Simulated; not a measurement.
# ScAl4F2: one candidate of a structure search, part 2 of 3

The task: take a trial cell of ScAl4F2 to zero force and stress.

DFT PBE, scalar-relativistic, plane waves, PAW. The steps go on from the part before.

### Step 4. Coarse relaxation

input.yaml reads:

```yaml
crystal:
  lattice:
    - [5.59023914, 0.0, 0.0]
    - [0.0, 5.59023914, 0.0]
    - [0.0, 0.0, 3.30295981]
  atoms:
    - { symbol: Sc, position: [0.0, 0.0, 0.0] }
    - { symbol: Al, position: [0.235, 0.235, 0.0] }
    - { symbol: Al, position: [0.765, 0.235, 0.0] }
    - { symbol: Al, position: [0.765, 0.765, 0.0] }
    - { symbol: Al, position: [0.235, 0.765, 0.0] }
    - { symbol: F, position: [0.0, 0.5, 0.5] }
    - { symbol: F, position: [0.5, 0.0, 0.5] }
basis:
  ecutwfc: 420
kpoints:
  mp_grid: { grid: [4, 4, 6] }
hamiltonian:
  xc: pbe
scf:
  occupations: { method: gaussian, width: 0.1 }
  lower_state_search: "off"
output:
  forces: true
  stress: true
  eigenvalues: true
relax:
  adjacent_minimum: "off"
  f_tol: 0.04
  max_steps: 70
  cell: { stress_tol: 0.4 }
```

The run is started by

```bash
dft run input.yaml --threads 1 --pin off --max-ram 2048MiB --backend cpu --events-out ev --progress --plain --runs-dir out
```

Output:

```text
Warning: RAYON_NUM_THREADS=1 ignored (pool sized by the plan → 1); use --threads N
Engine: dft, aarch64-unknown-linux-gnu
Pseudopotentials: kind: paw
Pseudopotential: Sc, paw, valence charge 11, recommended cutoff 420 eV (normal), Sc.paw
Pseudopotential: Al, paw, valence charge 3, recommended cutoff 420 eV (normal), Al.paw
Pseudopotential: F, paw, valence charge 7, recommended cutoff 420 eV (normal), F.paw
Functional definition: PBE
  parameter kappa = 0.804
  parameter beta = 0.06672455060314922
  exchange = pbe_x(kappa = kappa, mu = beta*pi^2/3)
  correlation = pbe_c(beta = beta)
Crystal: 7 atoms, lattice volume = 103.220 Å³
Basis set: ecut = 420 eV, 2031 PW (Γ), exchange–correlation on 80×80×48 points (8 copies of the dense FFT grid, shifted against one another)
Bands: 26, of which v1, the nominal top of the filled ones, is band 19 counted from 1 (18 counted from 0)
Symmetry: 16 space group operations
Space group: P4/mmm (ITA 123), of the structure as read, at distance tolerance 4.7e-5 Å
k-points: 24 of 96
Non-local potential: Sc, projectors of the file, l = 0: 3, l = 1: 2, l = 2: 3, l = 3: 1
Non-local potential: Al, projectors of the file, l = 0: 2, l = 1: 2, l = 2: 1
Non-local potential: F, projectors of the file, l = 0: 2, l = 1: 2, l = 2: 1
PAW form: soft (Blöchl's): semilocal exchange-correlation on the pseudo side does not see the compensation charge
PAW one-centre angular grid: Sc, 590 points (default); XC on 64 Gauss nodes
PAW one-centre angular grid: Al, 110 points (default); XC on 64 Gauss nodes
PAW one-centre angular grid: F, 110 points (default); XC on 64 Gauss nodes
Initial density: superposition of atomic densities (neutral atoms: chi_scale 0, normalization atom), corrected by the library's trained network
Initial wavefunctions: pseudopotential atomic-orbital guess
Functional: x = pbe(κ = 0.804, μ = 0.2195149727645171), c = pbe(β = 0.06672455060314922)
SCF iter   1: F=—  HF=-5882.010535 eV  |F-HF|=—  |Δ(HF+E_count)|=         —  Δρ=2.03e-2  dr2=5.18e-1  ethr=1.77e-3  ⟨swp⟩=6.3  Hψ=3123  notcnv=0
preconditioner: auto → Kerker (q_TF=auto, 2.299 Å⁻¹)  [metal: Δε(μ)=0.018 eV  Ē_g=6.539 eV  σ=0.100 eV  W_gap=0.10  n_scr=22 (ndim 8)  ℏωp=18.3 eV  f_vac=0.000  D(μ)=5.20/eV (n_scr^D=46)]
SCF iter   2: F=—  HF=-5881.935342 eV  |F-HF|=—  |Δ(HF+E_count)|=   7.52e-2  Δρ=9.60e-3  dr2=1.63e-1  ethr=1.40e-3  ⟨swp⟩=1.8  Hψ=865  notcnv=0  defer=3
SCF iter   3: F=—  HF=-5881.907708 eV  |F-HF|=—  |Δ(HF+E_count)|=   2.76e-2  Δρ=1.73e-3  dr2=5.16e-3  ethr=4.41e-4  ⟨swp⟩=2.0  Hψ=704  notcnv=0  defer=21
SCF iter   4: F=—  HF=-5881.906909 eV  |F-HF|=—  |Δ(HF+E_count)|=   7.99e-4  Δρ=6.23e-4  dr2=4.83e-4  ethr=1.39e-5  ⟨swp⟩=2.2  Hψ=895  notcnv=0  defer=22
SCF iter   5: F=—  HF=-5881.906850 eV  |F-HF|=—  |Δ(HF+E_count)|=   5.86e-5  Δρ=1.78e-4  dr2=4.55e-5  ethr=1.31e-6  ⟨swp⟩=2.6  Hψ=926  notcnv=0  defer=22
SCF iter   6: F=—  HF=-5881.906683 eV  |F-HF|=—  |Δ(HF+E_count)|=   1.67e-4  Δρ=4.24e-5  dr2=2.48e-6  ethr=1.23e-7  ⟨swp⟩=2.3  Hψ=840  notcnv=0  defer=33
SCF iter   7: F=—  HF=-5881.906684 eV  |F-HF|=—  |Δ(HF+E_count)|=   6.66e-7  Δρ=9.62e-6  dr2=1.48e-7  ethr=6.70e-9  ⟨swp⟩=2.1  Hψ=878  notcnv=0  defer=36
SCF iter   8: F=-5881.906684 eV  HF=-5881.906684 eV  |F-HF|=7.41e-10  |Δ(HF+E_count)|=   5.79e-8  Δρ=3.18e-6  dr2=2.04e-8  ethr=2.70e-10  ⟨swp⟩=9.2  Hψ=2414  notcnv=0
SCF 1 converged in 8 iterations: F = -5881.906684 eV  dr2 = 2.04e-8
relax step   1: F+E_penalty+E_count = -5881.90668373 eV  Δ(F+E_penalty+E_count) = +0.000e0 eV  max|allowed force component| = 8.294e0 eV/Å  Δτ_max = 0.0000 Å  P = +51.125 GPa  Ω = 103.220 Å³  (8 SCF iters, dr2 threshold 1.00e-7 eV, accepted)
Crystal: 7 atoms, lattice volume = 112.500 Å³
Basis set: ecut = 420 eV, 2191 PW (Γ), exchange–correlation on 80×80×48 points (8 copies of the dense FFT grid, shifted against one another)
Initial density: handed on by an earlier stage of this run
Initial wavefunctions: those handed on with the density
SCF iter   1: F=—  HF=-5894.671244 eV  |F-HF|=—  |Δ(HF+E_count)|=         —  Δρ=8.34e-2  dr2=2.78e1  ethr=3.10e-3  ⟨swp⟩=7.0  Hψ=2902  notcnv=0
preconditioner: auto → Kerker (q_TF=auto, 2.267 Å⁻¹)  [metal: Δε(μ)=0.019 eV  Ē_g=6.863 eV  σ=0.100 eV  W_gap=0.11  n_scr=22 (ndim 8)  ℏωp=17.5 eV  f_vac=0.000  D(μ)=5.34/eV (n_scr^D=46)]
SCF iter   2: F=—  HF=-5890.986041 eV  |F-HF|=—  |Δ(HF+E_count)|=    3.69e0  Δρ=2.64e-2  dr2=9.91e-1  ethr=3.10e-3  ⟨swp⟩=3.5  Hψ=1553  notcnv=0  defer=42
SCF iter   3: F=—  HF=-5890.788094 eV  |F-HF|=—  |Δ(HF+E_count)|=   1.98e-1  Δρ=1.12e-2  dr2=2.36e-1  ethr=2.68e-3  ⟨swp⟩=2.2  Hψ=942  notcnv=0  defer=38
SCF iter   4: F=—  HF=-5890.737317 eV  |F-HF|=—  |Δ(HF+E_count)|=   5.08e-2  Δρ=2.46e-3  dr2=1.10e-2  ethr=6.37e-4  ⟨swp⟩=2.5  Hψ=1132  notcnv=0  defer=38
SCF iter   5: F=—  HF=-5890.736637 eV  |F-HF|=—  |Δ(HF+E_count)|=   6.80e-4  Δρ=8.69e-4  dr2=1.28e-3  ethr=2.96e-5  ⟨swp⟩=1.5  Hψ=694  notcnv=0  defer=38
SCF iter   6: F=—  HF=-5890.736730 eV  |F-HF|=—  |Δ(HF+E_count)|=   9.21e-5  Δρ=2.44e-4  dr2=1.67e-4  ethr=3.46e-6  ⟨swp⟩=2.7  Hψ=983  notcnv=0  defer=38
SCF iter   7: F=—  HF=-5890.736852 eV  |F-HF|=—  |Δ(HF+E_count)|=   1.22e-4  Δρ=7.81e-5  dr2=1.58e-5  ethr=4.53e-7  ⟨swp⟩=2.0  Hψ=805  notcnv=0  defer=38
SCF iter   8: F=—  HF=-5890.736853 eV  |F-HF|=—  |Δ(HF+E_count)|=   1.07e-6  Δρ=2.19e-5  dr2=8.41e-7  ethr=4.28e-8  ⟨swp⟩=2.0  Hψ=820  notcnv=0  defer=38
SCF iter   9: F=-5890.736853 eV  HF=-5890.736853 eV  |F-HF|=4.77e-8  |Δ(HF+E_count)|=   1.11e-7  Δρ=6.74e-6  dr2=8.92e-8  ethr=1.89e-9  ⟨swp⟩=9.8  Hψ=2944  notcnv=0
SCF 2 converged in 9 iterations: F = -5890.736853 eV  dr2 = 8.92e-8
relax step   2: F+E_penalty+E_count = -5890.73685280 eV  Δ(F+E_penalty+E_count) = -8.830e0 eV  max|allowed force component| = 3.937e0 eV/Å  Δτ_max = 0.1528 Å  P = +26.022 GPa  Ω = 112.500 Å³  energy of the carried Pulay correction = -1.540e-2 eV  (9 SCF iters, dr2 threshold 7.00e-7 eV, accepted)
Crystal: 7 atoms, lattice volume = 120.998 Å³
Basis set: ecut = 420 eV, 2399 PW (Γ), exchange–correlation on 80×80×48 points (8 copies of the dense FFT grid, shifted against one another)
SCF iter   1: F=—  HF=-5897.477722 eV  |F-HF|=—  |Δ(HF+E_count)|=         —  Δρ=5.91e-2  dr2=1.67e1  ethr=3.10e-3  ⟨swp⟩=7.3  Hψ=2985  notcnv=0
preconditioner: auto → Kerker (q_TF=auto, 2.239 Å⁻¹)  [metal: Δε(μ)=0.007 eV  Ē_g=6.405 eV  σ=0.100 eV  W_gap=0.04  n_scr=22 (ndim 8)  ℏωp=16.9 eV  f_vac=0.000  D(μ)=7.70/eV (n_scr^D=78)]
SCF iter   2: F=—  HF=-5895.189110 eV  |F-HF|=—  |Δ(HF+E_count)|=    2.29e0  Δρ=2.26e-2  dr2=1.17e0  ethr=3.10e-3  ⟨swp⟩=3.0  Hψ=1521  notcnv=0  defer=42
SCF iter   3: F=—  HF=-5895.015806 eV  |F-HF|=—  |Δ(HF+E_count)|=   1.73e-1  Δρ=1.24e-2  dr2=1.71e-1  ethr=3.10e-3  ⟨swp⟩=2.3  Hψ=912  notcnv=0  defer=31
SCF iter   4: F=—  HF=-5894.994134 eV  |F-HF|=—  |Δ(HF+E_count)|=   2.17e-2  Δρ=4.53e-3  dr2=7.65e-2  ethr=4.63e-4  ⟨swp⟩=2.7  Hψ=1216  notcnv=0  defer=29
SCF iter   5: F=—  HF=-5894.987350 eV  |F-HF|=—  |Δ(HF+E_count)|=   6.78e-3  Δρ=1.26e-3  dr2=5.79e-3  ethr=2.07e-4  ⟨swp⟩=1.5  Hψ=641  notcnv=0  defer=28
SCF iter   6: F=—  HF=-5894.986977 eV  |F-HF|=—  |Δ(HF+E_count)|=   3.72e-4  Δρ=4.55e-4  dr2=4.51e-4  ethr=1.56e-5  ⟨swp⟩=1.8  Hψ=637  notcnv=0  defer=28
SCF iter   7: F=—  HF=-5894.987481 eV  |F-HF|=—  |Δ(HF+E_count)|=   5.03e-4  Δρ=1.97e-4  dr2=8.65e-5  ethr=1.22e-6  ⟨swp⟩=2.2  Hψ=800  notcnv=0  defer=28
SCF iter   8: F=—  HF=-5894.987475 eV  |F-HF|=—  |Δ(HF+E_count)|=   5.66e-6  Δρ=4.43e-5  dr2=4.15e-6  ethr=2.34e-7  ⟨swp⟩=2.0  Hψ=778  notcnv=0  defer=28
SCF iter   9: F=-5894.987475 eV  HF=-5894.987475 eV  |F-HF|=3.39e-8  |Δ(HF+E_count)|=   4.33e-8  Δρ=1.28e-5  dr2=3.07e-7  ethr=1.89e-9  ⟨swp⟩=9.1  Hψ=3052  notcnv=0
SCF 3 converged in 9 iterations: F = -5894.987475 eV  dr2 = 3.07e-7
relax step   3: F+E_penalty+E_count = -5894.98747513 eV  Δ(F+E_penalty+E_count) = -4.251e0 eV  max|allowed force component| = 2.274e0 eV/Å  Δτ_max = 0.1204 Å  P = +12.517 GPa  Ω = 120.998 Å³  energy of the carried Pulay correction = -2.839e-2 eV  (9 SCF iters, dr2 threshold 7.00e-7 eV, accepted)
[... from here on, the SCF cycles and remarks between the steps are left out ...]
relax step   4: F+E_penalty+E_count = -5897.52290793 eV  Δ(F+E_penalty+E_count) = -2.535e0 eV  max|allowed force component| = 5.605e-1 eV/Å  Δτ_max = 0.1624 Å  P = +4.572 GPa  Ω = 122.529 Å³  energy of the carried Pulay correction = -3.063e-2 eV  (9 SCF iters, dr2 threshold 7.00e-7 eV, accepted)
relax step   5: F+E_penalty+E_count = -5898.12420306 eV  Δ(F+E_penalty+E_count) = -6.013e-1 eV  max|allowed force component| = 7.897e-2 eV/Å  Δτ_max = 0.0336 Å  P = +1.041 GPa  Ω = 122.163 Å³  energy of the carried Pulay correction = -3.009e-2 eV  (7 SCF iters, dr2 threshold 7.00e-7 eV, accepted)
relax step   6: F+E_penalty+E_count = -5898.36861746 eV  Δ(F+E_penalty+E_count) = -2.444e-1 eV  max|allowed force component| = 5.821e-3 eV/Å  Δτ_max = 0.0022 Å  P = -0.143 GPa  Ω = 119.434 Å³  energy of the carried Pulay correction = -2.607e-2 eV  (8 SCF iters, dr2 threshold 7.00e-7 eV, accepted)
relax step   7: F+E_penalty+E_count = -5898.38027904 eV  Δ(F+E_penalty+E_count) = -1.166e-2 eV  max|allowed force component| = 2.154e-2 eV/Å  Δτ_max = 0.0014 Å  P = +0.275 GPa  Ω = 117.102 Å³  energy of the carried Pulay correction = -2.256e-2 eV  (7 SCF iters, dr2 threshold 7.00e-7 eV, accepted)
relax step   8: F+E_penalty+E_count = -5898.38494752 eV  Δ(F+E_penalty+E_count) = -4.668e-3 eV  max|allowed force component| = 6.064e-3 eV/Å  Δτ_max = 0.0027 Å  P = -0.102 GPa  Ω = 118.162 Å³  energy of the carried Pulay correction = -2.416e-2 eV  (6 SCF iters, dr2 threshold 7.00e-7 eV, accepted)
relax step   9: F+E_penalty+E_count = -5898.85643035 eV  Δ(F+E_penalty+E_count) = -4.715e-1 eV  max|allowed force component| = 1.412e-2 eV/Å  Δτ_max = 0.0000 Å  P = +4.064 GPa  Ω = 118.162 Å³  stress off target by 5.89e0 GPa  SCF on the basis re-selected at this cell (its energy is not comparable with the rows above)  (7 SCF iters)
relax step  10: F+E_penalty+E_count = -5898.94372451 eV  Δ(F+E_penalty+E_count) = -8.729e-2 eV  max|allowed force component| = 2.652e-2 eV/Å  Δτ_max = 0.0032 Å  P = +2.026 GPa  Ω = 121.414 Å³  energy of the carried Pulay correction = -5.563e-3 eV  (7 SCF iters, dr2 threshold 7.00e-7 eV, accepted)
relax step  11: F+E_penalty+E_count = -5898.96269011 eV  Δ(F+E_penalty+E_count) = -1.897e-2 eV  max|allowed force component| = 4.680e-2 eV/Å  Δτ_max = 0.0079 Å  P = -0.193 GPa  Ω = 125.883 Å³  energy of the carried Pulay correction = -1.564e-2 eV  (7 SCF iters, dr2 threshold 7.00e-7 eV, accepted)
relax step  12: F+E_penalty+E_count = -5898.96482623 eV  Δ(F+E_penalty+E_count) = -2.136e-3 eV  max|allowed force component| = 9.829e-3 eV/Å  Δτ_max = 0.0077 Å  P = -0.025 GPa  Ω = 125.539 Å³  energy of the carried Pulay correction = -1.475e-2 eV  (6 SCF iters, dr2 threshold 1.37e-7 eV, accepted)
Basis set: ecut = 420 eV, 2485 PW (Γ), exchange–correlation on 96×96×36 points (8 copies of the dense FFT grid, shifted against one another)
iter 1 solved again at ethr=2.65e-7 eV; its pass at ethr=3.10e-3 eV (dr2=9.80e-5 eV) is discarded
SCF iter   1: F=—  HF=-5898.981535 eV  |F-HF|=—  |Δ(HF+E_count)|=         —  Δρ=5.20e-4  dr2=5.48e-5  ethr=2.65e-7  ⟨swp⟩=2.8  Hψ=4460  notcnv=0
preconditioner: auto → Kerker (q_TF=auto, 2.226 Å⁻¹)  [metal: Δε(μ)=0.053 eV  Ē_g=5.393 eV  σ=0.100 eV  W_gap=0.28  n_scr=20 (ndim 8)  ℏωp=16.6 eV  f_vac=0.000  D(μ)=5.24/eV (n_scr^D=42)]
SCF iter   2: F=—  HF=-5898.981660 eV  |F-HF|=—  |Δ(HF+E_count)|=   1.26e-4  Δρ=2.22e-4  dr2=8.23e-6  ethr=1.48e-7  ⟨swp⟩=2.0  Hψ=890  notcnv=0
SCF iter   3: F=—  HF=-5898.981690 eV  |F-HF|=—  |Δ(HF+E_count)|=   3.01e-5  Δρ=5.44e-5  dr2=7.35e-7  ethr=2.22e-8  ⟨swp⟩=2.0  Hψ=866  notcnv=0
SCF iter   4: F=—  HF=-5898.981691 eV  |F-HF|=—  |Δ(HF+E_count)|=   6.18e-7  Δρ=2.18e-6  dr2=6.60e-9  ethr=1.99e-9  ⟨swp⟩=2.2  Hψ=870  notcnv=0
iter 5 did not close the SCF: its close was put off for the readings that it lacked (scf_convergence_deferred on its scf_iter line)
SCF iter   5: F=-5898.981691 eV  HF=-5898.981691 eV  |F-HF|=3.98e-10  |Δ(HF+E_count)|=   1.40e-9  Δρ=4.87e-7  dr2=7.28e-10  ethr=1.78e-11  ⟨swp⟩=2.6  Hψ=965  notcnv=0
SCF iter   6: F=-5898.981691 eV  HF=-5898.981691 eV  |F-HF|=3.73e-11  |Δ(HF+E_count)|=  1.15e-10  Δρ=1.50e-7  dr2=5.67e-11  ethr=1.97e-12  ⟨swp⟩=1.7  Hψ=1729  notcnv=0
SCF 13 converged in 6 iterations: F = -5898.981691 eV  dr2 = 5.67e-11
relax step  13: F+E_penalty+E_count = -5898.98169095 eV  Δ(F+E_penalty+E_count) = -1.686e-2 eV  max|allowed force component| = 9.741e-3 eV/Å  Δτ_max = 0.0000 Å  P = +0.034 GPa  Ω = 125.539 Å³  stress off target by 6.29e-2 GPa  SCF on the basis re-selected at this cell (its energy is not comparable with the rows above)  (6 SCF iters)
basis re-selected at this cell: Δ(F+E_penalty+E_count) = -1.686e-2 eV, ΔP = +0.059 GPa vs the last step (what re-selecting the basis moved, of the pressure what is left beyond the Pulay correction that the steps carried, after the strain that the cell walked since its last selection, with what the two solves' SCF thresholds leave and, on support functions, any second-order correction that the steps lacked; it is no measure of the basis error at this ecutwfc). The dense FFT grid was sized anew with the basis: this SCF ran on 48×48×18 points, the steps before it on 45×45×18, so part of this shift can come from that change (see relax.cell in the input reference). This SCF's stress stands 6.29e-2 GPa from its target on what of the cell is left free (relax.cell.stress_tol is 4.00e-1 GPa) and its largest allowed force component is 9.74e-3 eV/Å (relax.f_tol is 4.00e-2 eV/Å): within both
SCF converged after 6 iterations
Free energy (F): -5898.981691 eV
Harris-Foulkes:  -5898.981691 eV  (|F-HF|=3.73e-11)
Internal energy: -5898.955515 eV  (E = F + TS)
E sigma→0 (E₀):  -5898.968603 eV
Entropy (-TS):   -0.026176 eV (-3.739 meV/atom)
Fermi energy:    5.974459 eV
--- Per-component energies (eV) ---
  E_band       = -227.257068
  E_kinetic    = 752.171742
  E_local      = -2640.908138  (includes V_loc(G=0)·N_el)
  E_nonlocal   = 276.088063
  E_hartree    = 1044.450154
  E_xc         = -416.785188
  E_vxc        = -441.313102  (∫ρ·V_xc dr)
  E_paw        = -3224.889768  (= ΣΔE_a)
  E_vpaw       = -262.200223  (= ΣTr[D̂ρ^β])
  E_aug_tail   = 0.004051  (compensation charges beyond the density's cutoff)
  E_ewald      = -1689.086432
  E_smearing   = -0.026176  (= −TS)
  E_closure    = 0.000000  (closes the sum)
  Σ components = -5898.981691   (vs F -5898.981691, Δ=0.00e0)
--- Forces (eV/Å), atoms counted from 1 ---
  atom   1  Sc     0.00000000     0.00000000     0.00000000
  atom   2  Al     0.00974098     0.00974098     0.00000000
  atom   3  Al    -0.00974098     0.00974098     0.00000000
  atom   4  Al    -0.00974098    -0.00974098     0.00000000
  atom   5  Al     0.00974098    -0.00974098     0.00000000
  atom   6  F      0.00000000     0.00000000     0.00000000
  atom   7  F      0.00000000    -0.00000000     0.00000000
  max |Σ_I F_I| component: 3.47e-18 eV/Å
--- Stress (GPa, compression-positive) ---
        0.062935      -0.000000       0.000000
       -0.000000       0.062935       0.000000
        0.000000       0.000000      -0.024879
  P = ⅓ Tr σ = 0.0337 GPa (0.337 kbar)
--- Band table (eV; the first three rows and the last of 24) ---
  k-point 0: bands = ["-43.6258", "-22.2667", "-22.2667", "-21.7392", "-16.6028", "-16.5913", "-1.8881", "-1.0221", "-1.0221", "0.9943", "0.9943", "1.9109", "2.1985", "3.1605", "3.1651", "3.3668", "3.3668", "4.7926", "5.2762", "6.0000", "6.0000", "7.4381", "7.5290", "9.5712", "9.6529", "9.6529"]
  k-point 1: bands = ["-43.5832", "-22.2314", "-22.2314", "-22.0287", "-16.5191", "-16.5095", "-1.3973", "-0.5766", "-0.5766", "1.2126", "1.2126", "2.3387", "2.4365", "2.4411", "2.9820", "3.5205", "3.5205", "5.6060", "6.1546", "6.1546", "6.1806", "7.7147", "7.7450", "8.8942", "8.8942", "9.7952"]
  k-point 2: bands = ["-43.4968", "-22.5809", "-22.1602", "-22.1602", "-16.3459", "-16.3401", "-0.1987", "0.5647", "0.5647", "1.2059", "1.6916", "1.6916", "1.8931", "3.9729", "3.9819", "3.9819", "4.4447", "6.1501", "6.1501", "6.6906", "7.0610", "7.8042", "8.2070", "8.2070", "8.3213", "8.5838"]
  k-point 23: bands = ["-43.4528", "-22.8453", "-22.1241", "-22.1241", "-16.2543", "-16.2543", "0.5643", "0.5643", "1.0705", "1.7238", "1.7324", "2.1171", "2.7656", "4.2951", "4.2951", "4.7628", "4.8414", "5.7297", "5.7297", "6.3061", "6.6705", "6.6705", "6.6718", "7.7847", "8.6922", "9.5225"]
--- Relaxed structure (11 steps of the walk, 11 accepted, 2 SCFs on fresh bases) ---
  F+E_penalty+E_count = -5898.98169095 eV   max|allowed force component| = 9.741e-3 eV/Å   (the final SCF, on the basis selected at the relaxed cell)
  cell:  # Å, volume = 125.5386 Å³
    - [6.827995576389877, -2.2377975829770906e-33, 0.0]
    - [-2.2377975829770906e-33, 6.827995576389877, 0.0]
    - [0.0, 0.0, 2.692717965868755]
  atoms:
    - { symbol: Sc, position: [-1.1331963175743755e-18, 3.8789116004990957e-19, 0.0] }
    - { symbol: Al, position: [0.2935184780076106, 0.29351847800761055, 0.0] }
    - { symbol: Al, position: [0.7064815219923894, 0.29351847800761055, 0.0] }
    - { symbol: Al, position: [0.7064815219923894, 0.7064815219923894, 0.0] }
    - { symbol: Al, position: [0.29351847800761055, 0.7064815219923894, 0.0] }
    - { symbol: F, position: [-1.1331963175743823e-18, 0.5000000000000001, 0.5] }
    - { symbol: F, position: [0.5000000000000001, 3.8789116004990933e-19, 0.5] }
```

Run time: 52 s. Hardware: 1 thread of Arm Neoverse V2, shared host; peak memory 0.4 GiB.

The steps of the relaxation:

| step | energy from step 1 (eV/cell) | largest force component (eV/Å) | pressure (GPa) | volume (Å³) |
| --- | --- | --- | --- | --- |
| 1 | 0.0000 | 8.2943 | 51.13 | 103.22 |
| 2 | -8.8302 | 3.9369 | 26.02 | 112.50 |
| 3 | -13.0808 | 2.2742 | 12.52 | 121.00 |
| 4 | -15.6162 | 0.5605 | 4.57 | 122.53 |
| 5 | -16.2175 | 0.0790 | 1.04 | 122.16 |
| 6 | -16.4619 | 0.0058 | -0.14 | 119.43 |
| 7 | -16.4736 | 0.0215 | 0.27 | 117.10 |
| 8 | -16.4783 | 0.0061 | -0.10 | 118.16 |
| 9 | -16.9497 | 0.0141 | 4.06 | 118.16 |
| 10 | -17.0370 | 0.0265 | 2.03 | 121.41 |
| 11 | -17.0560 | 0.0468 | -0.19 | 125.88 |
| 12 | -17.0581 | 0.0098 | -0.02 | 125.54 |
| 13 | -17.0750 | 0.0097 | 0.03 | 125.54 |

Step 1 is the start. Steps 9, 13 each repeat the geometry before them on a plane-wave basis chosen anew, so the energy can jump there without any move.

|  | before | after | change |
| --- | --- | --- | --- |
| a (Å) | 5.590 | 6.828 | +22.1 % |
| b (Å) | 5.590 | 6.828 | +22.1 % |
| c (Å) | 3.303 | 2.693 | -18.5 % |
| volume (Å³/atom) | 14.75 | 17.93 | +21.6 % |
| shortest distance (Å) | 1.858 | 2.693 | +44.9 % |
| space group (0.01 Å) | P4/mmm | P4/mmm | same |

The run keeps the 16 symmetry operations of the start, so it could not have lowered the symmetry.

### Step 5. Spin check on a coarse mesh

input.yaml reads:

```yaml
crystal:
  lattice:
    - [6.8279955764, 0.0, 0.0]
    - [0.0, 6.8279955764, 0.0]
    - [0.0, 0.0, 2.6927179659]
  atoms:
    - { symbol: Sc, position: [0.0, 0.0, 0.0] }
    - { symbol: Al, position: [0.293518478, 0.293518478, 0.0] }
    - { symbol: Al, position: [0.706481522, 0.293518478, 0.0] }
    - { symbol: Al, position: [0.706481522, 0.706481522, 0.0] }
    - { symbol: Al, position: [0.293518478, 0.706481522, 0.0] }
    - { symbol: F, position: [0.0, 0.5, 0.5], spin: 1.0 }
    - { symbol: F, position: [0.5, 0.0, 0.5], spin: 1.0 }
basis:
  ecutwfc: 420
kpoints:
  mp_grid: { grid: [4, 4, 6] }
hamiltonian:
  xc: pbe
scf:
  occupations: { method: gaussian, width: 0.1 }
  lower_state_search: "off"
output:
  forces: true
  stress: true
  eigenvalues: true
  populations: true
magnetization:
  spin_polarized: true
```

The run is started by

```bash
dft run input.yaml --threads 1 --pin off --max-ram 2048MiB --backend cpu --events-out ev --progress --plain --runs-dir out
```

Output, cut to the lines that bear on the results:

```text
[...]
SCF converged after 18 iterations
Magnetization: 0.0000 μB (18.5000 up, 18.5000 down)
Absolute magnetization: 0.0000 μB (∫|ρ↑−ρ↓|, with the PAW one-centre terms)
Spin contamination: 0.0000 ħ² per cell (⟨S²⟩ above its minimum at these occupations)
[...]
Free energy (F): -5898.981691 eV
[...]
E sigma→0 (E₀):  -5898.968603 eV
Entropy (-TS):   -0.026176 eV (-3.739 meV/atom)
Fermi energy:    5.974462 eV
[...]
  P = ⅓ Tr σ = 0.0337 GPa (0.337 kbar)
--- Band table (eV; the first three rows and the last of 48) ---
[... band rows left out ...]
[...]
--- Löwdin populations: 7 sites ---
  site symbol       q [e]    m [muB]
     0     Sc     10.4096     0.0000
     1     Al      2.8347     0.0000
     2     Al      2.8347     0.0000
     3     Al      2.8347     0.0000
     4     Al      2.8347     0.0000
     5      F      7.4994     0.0000
     6      F      7.4994     0.0000
  spilling = 0.006826 (of n_electrons = 37.000000)
```

It took 20 s on 1 thread of Arm Neoverse V2, shared host; peak memory 0.43 GiB.

Per atom:

```csv
atom,Löwdin electrons
Sc1,10.41
Al2,2.83
Al3,2.83
Al4,2.83
Al5,2.83
F6,7.50
F7,7.50
```

The Löwdin counts miss 0.25 of the 37 electrons, which the atomic orbitals do not span, so they are no charges.

The same cell is solved with trial moments on F. The largest site moment that stays is 0.00 μB and the cell's total 0.00 μB. The workflow keeps spin only above 0.25 μB on a site, so the next run goes without spin.

(Continued in part 3 of 3.)
